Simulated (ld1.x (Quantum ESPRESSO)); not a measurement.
# Pb: generating and testing a TM potential

Do these settings give a usable potential? It is generated, then checked for transferability, scattering, ghosts and hardness.

Method: ld1.x (Quantum ESPRESSO) 7.5, PBE, scalar-relativistic.

## 1. The atom and the settings

The settings as typed:

```
element                        : lead (Pb, Z = 82)
type                           : norm-conserving Troullier–Martins (Kleinman–Bylander form)
frozen core                    : [Kr] 4d10 4f14
valence charge                 : 22
reference configuration        : 5s2 5p6 5d10 6s2 6p2
partial waves                  : 5p (bound): rc 1.30 bohr; 5d (bound): rc 1.30 bohr; 5f channel at 0.3 Ry: rc 1.40 bohr; 5s (bound): rc 0.85 bohr
occupied shells without a wave : 6p, 6s
local potential                : the s channel
core correction                : not asked for
```

An earlier all-electron run gives the scale for the radii.

All-electron outer shells of the reference configuration (PBE, scalar-relativistic, ld1.x):

```
shell  level (eV)  outermost node (bohr)  outermost maximum (bohr)
   4d     -402.09                   0.19                      0.39
   5s     -144.16                   0.45                      0.79
   4f     -132.89                      –                      0.35
   5p      -85.83                   0.49                      0.88
   5d      -21.18                   0.52                      1.07
   6s      -12.04                   1.01                      1.95
   6p       -3.50                   1.18                      2.67
```

## 2. Generating the potential

Pb.in reads:

```
 &input
   title='Pb', zed=82., rel=1, dft='PBE', iswitch=3,
   config='[Xe] 4f14 5d10 5f-2 6s2 6p2',
   nld=4, rlderiv=1.55, eminld=-13.0, emaxld=5.0, deld=0.04
 /
 &inputp
   pseudotype=2, tm=.true., lloc=0,
   nlcc=.false.,
   file_pseudopw='Pb.UPF', file_wfcaegen='ae.wfc', file_wfcncgen='nc.wfc', file_beta='beta', file_chi='chi'
 /
4
5P  2  1   6.00   0.00  1.30  1.30  0.0
5D  3  2  10.00   0.00  1.30  1.30  0.0
5F  4  3  -2.00   0.30  1.40  1.40  0.0
5S  1  0   2.00   0.00  0.85  0.85  0.0
 &test
   configts(1)='5s2 5p6 5d10 6s2 6p2'
 /
```

Command:

```console
$ ld1.x < Pb.in > Pb.out
```

Output in Pb.out (without the banner and most projector matrices):

```text
     Program LD1 v.7.5
     --------------------------- All-electron run ----------------------------

     Pb
     scalar relativistic calculation

     atomic number is 82.00
     dft =PBE   lsd =0 sic =0 latt =0  beta=0.20 tr2=1.0E-14
     Exchange-correlation= PBE
                           (   1   4   3   4   0   0   0)
     mesh =1281 r(mesh) =  98.81810 a.u. xmin = -7.00 dx = 0.01250
     1 Ry =  13.60569312 eV, c = 137.03599908

     n l     nl                  e(Ry)          e(Ha)          e(eV)
     1 0     1S 1( 2.00)     -6478.0679     -3239.0339    -88138.6038
     2 0     2S 1( 2.00)     -1158.6573      -579.3286    -15764.3356
     2 1     2P 1( 6.00)      -993.6451      -496.8225    -13519.2297
     3 0     3S 1( 2.00)      -278.1385      -139.0693     -3784.2672
     3 1     3P 1( 6.00)      -230.8358      -115.4179     -3140.6813
     4 0     4S 1( 2.00)       -62.9731       -31.4865      -856.7923
     4 1     4P 1( 6.00)       -47.4752       -23.7376      -645.9325
     3 2     3D 1(10.00)      -182.6494       -91.3247     -2485.0723
     5 0     5S 1( 2.00)       -10.5956        -5.2978      -144.1611
     5 1     5P 1( 6.00)        -6.3087        -3.1544       -85.8346
     4 2     4D 1(10.00)       -29.5533       -14.7766      -402.0927
     4 3     4F 1(14.00)        -9.7674        -4.8837      -132.8923
     5 2     5D 1(10.00)        -1.5565        -0.7782       -21.1771
     6 0     6S 1( 2.00)        -0.8849        -0.4425       -12.0398
     6 1     6P 1( 2.00)        -0.2571        -0.1285        -3.4974

     final scf error:  3.7E-15 reached in  31 iterations

     Etot =  -41763.824751 Ry,  -20881.912375 Ha, -568225.783204 eV

     Ekin =   47222.243069 Ry,   23611.121535 Ha,  642491.347777 eV
     Encl = -104292.783425 Ry,  -52146.391713 Ha,-1418975.606225 eV
     Eh   =   16079.498780 Ry,    8039.749390 Ha,  218772.725967 eV
     Exc  =    -772.783175 Ry,    -386.391587 Ha,  -10514.250723 eV

     normalization and overlap integrals

     s(1S/1S) =  1.000000  <r> =   0.0160  <r2> =    0.0004  r(max) =   0.0099
     s(2S/2S) =  1.000000  <r> =   0.0676  <r2> =    0.0054  r(max) =   0.0575
     s(2P/2P) =  1.000000  <r> =   0.0614  <r2> =    0.0046  r(max) =   0.0476
     s(3S/3S) =  1.000000  <r> =   0.1745  <r2> =    0.0348  r(max) =   0.1601
     s(3P/3P) =  1.000000  <r> =   0.1765  <r2> =    0.0361  r(max) =   0.1622
     s(4S/4S) =  1.000000  <r> =   0.3842  <r2> =    0.1665  r(max) =   0.3609
     s(4P/4P) =  1.000000  <r> =   0.4100  <r2> =    0.1909  r(max) =   0.3842
     s(3D/3D) =  1.000000  <r> =   0.1599  <r2> =    0.0299  r(max) =   0.1311
     s(5S/5S) =  1.000000  <r> =   0.8534  <r2> =    0.8160  r(max) =   0.7932
     s(5P/5P) =  1.000000  <r> =   0.9771  <r2> =    1.0769  r(max) =   0.8766
     s(4D/4D) =  1.000000  <r> =   0.4310  <r2> =    0.2143  r(max) =   0.3890
     s(4F/4F) =  1.000000  <r> =   0.4539  <r2> =    0.2467  r(max) =   0.3520
     s(5D/5D) =  1.000000  <r> =   1.3050  <r2> =    1.9863  r(max) =   1.0707
     s(6S/6S) =  1.000000  <r> =   2.3105  <r2> =    6.0709  r(max) =   1.9509
     s(6P/6P) =  1.000000  <r> =   3.3779  <r2> =   13.3649  r(max) =   2.6665

     ------------------------ End of All-electron run ------------------------

     --------------------- Generating NC pseudopotential ---------------------

      Generating local pot.: lloc=0, matching radius rcloc =   0.8500

      Wfc   5P  rcut= 1.308  Using Troullier-Martins method

      Wfc   5D  rcut= 1.308  Using Troullier-Martins method

      Wfc   5F  rcut= 1.410  Using Troullier-Martins method

     ------------------- End of pseudopotential generation -------------------

     [... the all-electron block is printed once more ...]


     Computing logarithmic derivative in   1.54813
     Computing logarithmic derivative in   1.54813
     Computing the partial wave expansion
       no projector for channel:   0
     R is outside the sphere for l=    1 j= 0.00
     R is outside the sphere for l=    2 j= 0.00
     R is outside the sphere for l=    3 j= 0.00

     ---------------------- Testing the pseudopotential ----------------------

     Pb
     scalar relativistic calculation

     atomic number is 82.00   valence charge is 22.00
     dft =PBE   lsd =0 sic =0 latt =0  beta=0.20 tr2=1.0E-14
     mesh =1281 r(mesh) =  98.81810 xmin = -7.00 dx = 0.01250

     n l     nl             e AE (Ry)        e PS (Ry)    De AE-PS (Ry)
     1 0     5S   1( 2.00)      -10.59565      -10.59598        0.00033
     2 1     5P   1( 6.00)       -6.30873       -6.30876        0.00003
     3 2     5D   1(10.00)       -1.55649       -1.55650        0.00002
     2 0     6S   1( 2.00)       -0.88491       -0.90469        0.01977  !
     3 1     6P   1( 2.00)       -0.25706       -0.26312        0.00606  !

     eps = 7.0E-15  iter = 17

     Etot =  -41763.824751 Ry,  -20881.912375 Ha, -568225.783204 eV
     Etotps =  -387.373413 Ry,    -193.686706 Ha,   -5270.483775 eV

     Ekin =     119.613461 Ry,      59.806731 Ha,    1627.424048 eV
     Encl =    -805.505027 Ry,    -402.752514 Ha,  -10959.454208 eV
     Ehrt =     320.055600 Ry,     160.027800 Ha,    4354.578281 eV
     Ecxc =     -31.746005 Ry,     -15.873002 Ha,    -431.926396 eV
     Epseu=      10.208557 Ry,       5.104279 Ha,     138.894500 eV

     ---------------------- End of pseudopotential test ----------------------
```

Wall time 1.7 s (1 thread of Neoverse-V2, shared host). This counts the later configuration tests of the new file too.

Partial waves on a coarse radial grid (AE all-electron, PS pseudo):

```
r (bohr)    5d AE   5d PS
   0.070   0.2772  0.0012
   0.140   0.2356  0.0098
   0.210  -0.1565  0.0321
   0.280  -0.4401  0.0730
   0.350  -0.4854  0.1351
   0.420  -0.3485  0.2181
   0.490  -0.1188  0.3193
   0.560   0.1351  0.4332
   0.630   0.3725  0.5524
   0.700   0.5734  0.6686
   0.770   0.7309  0.7735
   0.840   0.8456  0.8604
   0.910   0.9219  0.9247
   0.980   0.9655  0.9649
   1.050   0.9827  0.9819
   1.120   0.9795  0.9792
   1.190   0.9609  0.9609
   1.260   0.9312  0.9312
   1.330   0.8937  0.8937
   1.400   0.8511  0.8511
   1.470   0.8056  0.8056
   1.540   0.7587  0.7587
   1.610   0.7116  0.7116
   1.680   0.6651  0.6651
   1.750   0.6200  0.6200
   1.820   0.5766  0.5766
```

## 3. Testing the new file in other configurations

Pb.test.in reads:

```
 &input
   title='Pb', zed=82., rel=1, dft='PBE', iswitch=2,
   config='[Xe] 4f14 5d10 5f-2 6s2 6p2'
 /
 &test
   file_pseudo='Pb.UPF', nconf=8,
   configts(1)='5s2 5p6 5d10 6s2 6p2',
   configts(2)='5s2 5p6 5d10 6s2 6p1',
   configts(3)='5s2 5p6 5d10 6s2 6p0',
   configts(4)='5s2 5p6 5d10 6s1 6p0',
   configts(5)='5s2 5p6 5d10 6s2 6p2.3',
   configts(6)='5s1 5p6 5d10 6s2 6p2',
   configts(7)='5s2 5p5 5d10 6s2 6p2',
   configts(8)='5s2 5p6 5d9 6s2 6p3'
 /
```

Command:

```console
$ ld1.x < Pb.test.in > Pb.test.out
```

Pb.test.out, the pseudopotential blocks:

```text
     ---------------------- Testing the pseudopotential ----------------------

     Pb
     scalar relativistic calculation

     atomic number is 82.00   valence charge is 22.00
     dft =PBE   lsd =0 sic =0 latt =0  beta=0.20 tr2=1.0E-14
     mesh =1281 r(mesh) =  98.81810 xmin = -7.00 dx = 0.01250

     n l     nl             e AE (Ry)        e PS (Ry)    De AE-PS (Ry)
     1 0     5S   1( 2.00)      -10.59565      -10.59598        0.00033
     2 1     5P   1( 6.00)       -6.30873       -6.30876        0.00003
     3 2     5D   1(10.00)       -1.55649       -1.55650        0.00002
     2 0     6S   1( 2.00)       -0.88491       -0.90469        0.01977  !
     3 1     6P   1( 2.00)       -0.25706       -0.26312        0.00606  !

     eps = 6.8E-15  iter = 17

     Etot =  -41763.824751 Ry,  -20881.912375 Ha, -568225.783202 eV
     Etotps =  -387.373413 Ry,    -193.686706 Ha,   -5270.483776 eV

     Ekin =     119.613461 Ry,      59.806731 Ha,    1627.424047 eV
     Encl =    -805.505027 Ry,    -402.752514 Ha,  -10959.454208 eV
     Ehrt =     320.055600 Ry,     160.027800 Ha,    4354.578281 eV
     Ecxc =     -31.746005 Ry,     -15.873002 Ha,    -431.926396 eV
     Epseu=      10.208557 Ry,       5.104279 Ha,     138.894500 eV

     ---------------------- End of pseudopotential test ----------------------

     ---------------------- Testing the pseudopotential ----------------------

     Pb
     [...]
     n l     nl             e AE (Ry)        e PS (Ry)    De AE-PS (Ry)
     1 0     5S   1( 2.00)      -11.16161      -11.16846        0.00685  !
     2 1     5P   1( 6.00)       -6.87500       -6.88144        0.00644  !
     3 2     5D   1(10.00)       -2.12059       -2.12659        0.00600  !
     2 0     6S   1( 2.00)       -1.41319       -1.43888        0.02570  !
     3 1     6P   1( 1.00)       -0.72442       -0.73579        0.01137  !

     eps = 6.6E-15  iter = 18

     Etot =  -41763.341467 Ry,  -20881.670733 Ha, -568219.207784 eV
     Etotps =  -386.881219 Ry,    -193.440609 Ha,   -5263.787141 eV
     dEtot_ae =       0.483284 Ry
     dEtot_ps =       0.492194 Ry,   Delta E=      -0.008909 Ry

     [...]
     ---------------------- End of pseudopotential test ----------------------

     ---------------------- Testing the pseudopotential ----------------------

     Pb
     [...]
     n l     nl             e AE (Ry)        e PS (Ry)    De AE-PS (Ry)
     1 0     5S   1( 2.00)      -11.82838      -11.84249        0.01411  !
     2 1     5P   1( 6.00)       -7.54184       -7.55528        0.01344  !
     3 2     5D   1(10.00)       -2.78165       -2.79378        0.01213  !
     2 0     6S   1( 2.00)       -2.01698       -2.04902        0.03203  !
     3 1     6P   1( 0.00)       -1.26226       -1.27938        0.01712  !

     eps = 9.4E-15  iter = 27

     Etot =  -41762.353306 Ry,  -20881.176653 Ha, -568205.763176 eV
     Etotps =  -385.878385 Ry,    -192.939193 Ha,   -5250.142892 eV
     dEtot_ae =       1.471445 Ry
     dEtot_ps =       1.495027 Ry,   Delta E=      -0.023583 Ry

     [...]
     ---------------------- End of pseudopotential test ----------------------

     ---------------------- Testing the pseudopotential ----------------------

     Pb
     [...]
     n l     nl             e AE (Ry)        e PS (Ry)    De AE-PS (Ry)
     1 0     5S   1( 2.00)      -12.70221      -12.72622        0.02401  !
     2 1     5P   1( 6.00)       -8.41389       -8.43630        0.02241  !
     3 2     5D   1(10.00)       -3.63340       -3.65263        0.01922  !
     2 0     6S   1( 1.00)       -2.75538       -2.79533        0.03995  !
     3 1     6P   1( 0.00)       -1.91770       -1.94186        0.02415  !

     eps = 9.0E-15  iter = 16

     Etot =  -41759.971226 Ry,  -20879.985613 Ha, -568173.353323 eV
     Etotps =  -383.459489 Ry,    -191.729744 Ha,   -5217.232126 eV
     dEtot_ae =       3.853525 Ry
     dEtot_ps =       3.913924 Ry,   Delta E=      -0.060399 Ry

     [...]
     ---------------------- End of pseudopotential test ----------------------

     ---------------------- Testing the pseudopotential ----------------------

     Pb
     [...]
     n l     nl             e AE (Ry)        e PS (Ry)    De AE-PS (Ry)
     1 0     5S   1( 2.00)      -10.45331      -10.45174       -0.00157
     2 1     5P   1( 6.00)       -6.16630       -6.16443       -0.00187
     3 2     5D   1(10.00)       -1.41419       -1.41236       -0.00183
     2 0     6S   1( 2.00)       -0.74856       -0.76657        0.01801  !
     3 1     6P   1( 2.30)       -0.13670       -0.14120        0.00450

     eps = 2.7E-15  iter = 20

     Etot =  -41763.883499 Ry,  -20881.941749 Ha, -568226.582509 eV
     Etotps =  -387.433771 Ry,    -193.716886 Ha,   -5271.304997 eV
     dEtot_ae =      -0.058748 Ry
     dEtot_ps =      -0.060359 Ry,   Delta E=       0.001611 Ry

     [...]
     ---------------------- End of pseudopotential test ----------------------

     ---------------------- Testing the pseudopotential ----------------------

     Pb
     [...]
     n l     nl             e AE (Ry)        e PS (Ry)    De AE-PS (Ry)
     1 0     5S   1( 1.00)      -11.78804      -11.78607       -0.00196
     2 1     5P   1( 6.00)       -7.44182       -7.44245        0.00063
     3 2     5D   1(10.00)       -2.55804       -2.55473       -0.00331
     2 0     6S   1( 2.00)       -1.59953       -1.62736        0.02783  !
     3 1     6P   1( 2.00)       -0.83560       -0.84826        0.01267  !

     eps = 8.6E-15  iter = 32

     Etot =  -41752.655388 Ry,  -20876.327694 Ha, -568073.816279 eV
     Etotps =  -376.195637 Ry,    -188.097819 Ha,   -5118.402398 eV
     dEtot_ae =      11.169363 Ry
     dEtot_ps =      11.177775 Ry,   Delta E=      -0.008412 Ry

     [...]
     ---------------------- End of pseudopotential test ----------------------

     ---------------------- Testing the pseudopotential ----------------------

     Pb
     [...]
     n l     nl             e AE (Ry)        e PS (Ry)    De AE-PS (Ry)
     1 0     5S   1( 2.00)      -11.72755      -11.72878        0.00123
     2 1     5P   1( 5.00)       -7.39556       -7.39715        0.00159
     3 2     5D   1(10.00)       -2.53362       -2.53223       -0.00139
     2 0     6S   1( 2.00)       -1.59823       -1.62546        0.02723  !
     3 1     6P   1( 2.00)       -0.83538       -0.84788        0.01250  !

     eps = 2.7E-15  iter = 17

     Etot =  -41756.993378 Ry,  -20878.496689 Ha, -568132.837643 eV
     Etotps =  -380.533276 Ry,    -190.266638 Ha,   -5177.418981 eV
     dEtot_ae =       6.831373 Ry
     dEtot_ps =       6.840136 Ry,   Delta E=      -0.008764 Ry

     [...]
     ---------------------- End of pseudopotential test ----------------------

     ---------------------- Testing the pseudopotential ----------------------

     Pb
     [...]
     n l     nl             e AE (Ry)        e PS (Ry)    De AE-PS (Ry)
     1 0     5S   1( 2.00)      -11.00442      -10.99552       -0.00891  !
     2 1     5P   1( 6.00)       -6.69479       -6.68729       -0.00750  !
     3 2     5D   1( 9.00)       -1.87524       -1.86974       -0.00550  !
     2 0     6S   1( 2.00)       -1.03271       -1.05319        0.02047  !
     3 1     6P   1( 3.00)       -0.33386       -0.34073        0.00687  !

     eps = 4.8E-16  iter = 17

     Etot =  -41762.404379 Ry,  -20881.202189 Ha, -568206.458058 eV
     Etotps =  -385.961827 Ry,    -192.980913 Ha,   -5251.278169 eV
     dEtot_ae =       1.420372 Ry
     dEtot_ps =       1.411586 Ry,   Delta E=       0.008786 Ry

     [...]
     ---------------------- End of pseudopotential test ----------------------
```

The tests as a table, with energies relative to 5s2 5p6 5d10 6s2 6p2.

```csv
valence configuration,charge,ΔE all-electron (eV),error AE − PS (meV)
5s2 5p6 5d10 6s2 6p1,+1,6.575,-121
5s2 5p6 5d10 6s2 6p0,+2,20.020,-321
5s2 5p6 5d10 6s1 6p0,+3,52.430,-822
5s2 5p6 5d10 6s2 6p2.3,-0.3,-0.799,+22
5s1 5p6 5d10 6s2 6p2,+1,151.967,-114
5s2 5p5 5d10 6s2 6p2,+1,92.946,-119
5s2 5p6 5d9 6s2 6p3,0,19.325,+120
```

## 4. Logarithmic derivatives

Taken from the files of the generation run. The phase is arctan(r·u′/u) with u = r·R, unwrapped, with energies in Ry. A pole is an energy at which the radial function vanishes at the test radius. The pseudo phase is shifted by a multiple of π to meet the all-electron one at the reference energy. Levels narrower than the energy grid can be missing from the poles. The last column is the largest difference on the grid between −1 and +1 Ry.

```tsv
channel	radius (bohr)	reference (Ry)	poles AE	poles PS	window around the reference with phases within 0.05 rad (Ry)	largest difference near zero (rad)
s	1.55	-10.60	-10.03	-10.03	below 0.1	0.099
p	1.55	-6.31	-5.08	-5.09	below 2.8	0.015
d	1.55	-1.56	1.34	1.33	the whole range	0.001
f	1.55	0.30	-9.74	none	above -9.6	0.000
```

Phases (rad) along the scan:

```
E (Ry)    s AE    s PS    p AE    p PS
-13.00   1.274   1.274   1.341   1.341
-12.04   1.156   1.156   1.322   1.321
-11.08  -0.145  -0.149   1.295   1.294
-10.12  -1.551  -1.551   1.254   1.253
 -9.16  -1.677  -1.677   1.181   1.180
 -8.20  -1.729  -1.729   1.004   1.002
 -7.24  -1.764  -1.765   0.132   0.127
 -6.28  -1.796  -1.797  -1.272  -1.272
 -5.32  -1.828  -1.830  -1.540  -1.540
 -4.36  -1.865  -1.868  -1.638  -1.639
 -3.40  -1.911  -1.915  -1.696  -1.697
 -2.44  -1.972  -1.980  -1.740  -1.743
 -1.48  -2.061  -2.075  -1.781  -1.785
 -0.52  -2.202  -2.232  -1.824  -1.831
  0.44  -2.452  -2.518  -1.875  -1.886
  1.40  -2.913  -3.049  -1.941  -1.960
  2.36  -3.546  -3.693  -2.036  -2.071
  3.32  -4.008  -4.104  -2.188  -2.260
  4.28  -4.258  -4.319  -2.460  -2.623
```

## 5. Cutoff and ghost test in a Bessel basis

A separate test, outside the generator: the pseudo-atom's Hamiltonian at the reference potential is diagonalised in spherical Bessel functions j_l(qr) that vanish at 20 bohr, with q² up to the cutoff.

All-electron valence levels (Ry): 5p -6.3087, 6p -0.2571, 5d -1.5565, 5s -10.5956, 6s -0.8849. The lowest levels of each channel (Ry) by cutoff; the last column sums, over occupied levels, occupation times the distance from the level at 400 Ry. A positive value at high cutoff is not a bound level.

```
cutoff (Ry)     p #1     p #2     d #1    f #1      s #1     s #2  Σ f·Δε (mRy)
          8  -3.8110  -0.0953  -0.1920  0.1025   -8.1712  -0.5548       34516.6
         18  -5.9765  -0.2212  -1.0353  0.1025   -8.4823  -0.6091       12107.1
         35  -6.2057  -0.2506  -1.5171  0.1025   -9.8299  -0.7622        2854.8
         55  -6.2827  -0.2577  -1.5545  0.1025  -10.4499  -0.8776         533.5
         90  -6.3063  -0.2630  -1.5563  0.1025  -10.4946  -0.8907         247.8
        140  -6.3086  -0.2631  -1.5565  0.1025  -10.5833  -0.9020          31.3
        200  -6.3087  -0.2631  -1.5565  0.1025  -10.5916  -0.9042           9.6
        230  -6.3087  -0.2631  -1.5565  0.1025  -10.5931  -0.9043           6.4
        300  -6.3087  -0.2631  -1.5565  0.1025  -10.5957  -0.9046           0.4
        400  -6.3087  -0.2631  -1.5565  0.1025  -10.5959  -0.9047           0.0
```

The sum stays within 10 mRy from 200 Ry and within 1 mRy from 300 Ry. The sum leaves out empty levels, which can need more. Ghost test: no level below the all-electron spectrum of its channel (p, d, f, s tested).

## 6. What came out

| quantity | value |
| --- | --- |
| cutoffs for 10 and 1 mRy, occupied levels | 200 Ry and 300 Ry |
| bound ghosts | none found |
| largest miss of a reference level | 269 meV (6s) |
| largest test error (AE − PS) | -822 meV, for 5s2 5p6 5d10 6s1 6p0 |
| largest phase difference near zero energy, channels read | 0.099 rad |

Already in the reference configuration the 6s level is off by 269 meV; it has no partial wave or projector of its own. By total energies transferability is poor: the largest error is 822 meV on 52.4 eV, for 5s2 5p6 5d10 6s1 6p0. That test lies far up in energy; among those under 40 eV, nearer to bonding, the largest error is 321 meV. The potential is very hard: the looser tolerance needs 200 Ry. The slowest occupied level is 5s: taken alone it needs 300 Ry to come within 1 mRy, against 160 Ry for 6s. No bound ghost shows below the valence levels. Near zero energy the largest phase difference among the channels read is 0.10 rad, in the s channel. Note that the frozen 4f shell (-133 eV) lies hardly deeper, if at all, than the valence 5s shell (-144 eV). These are tests on the free atom; a crystal test is still owed.
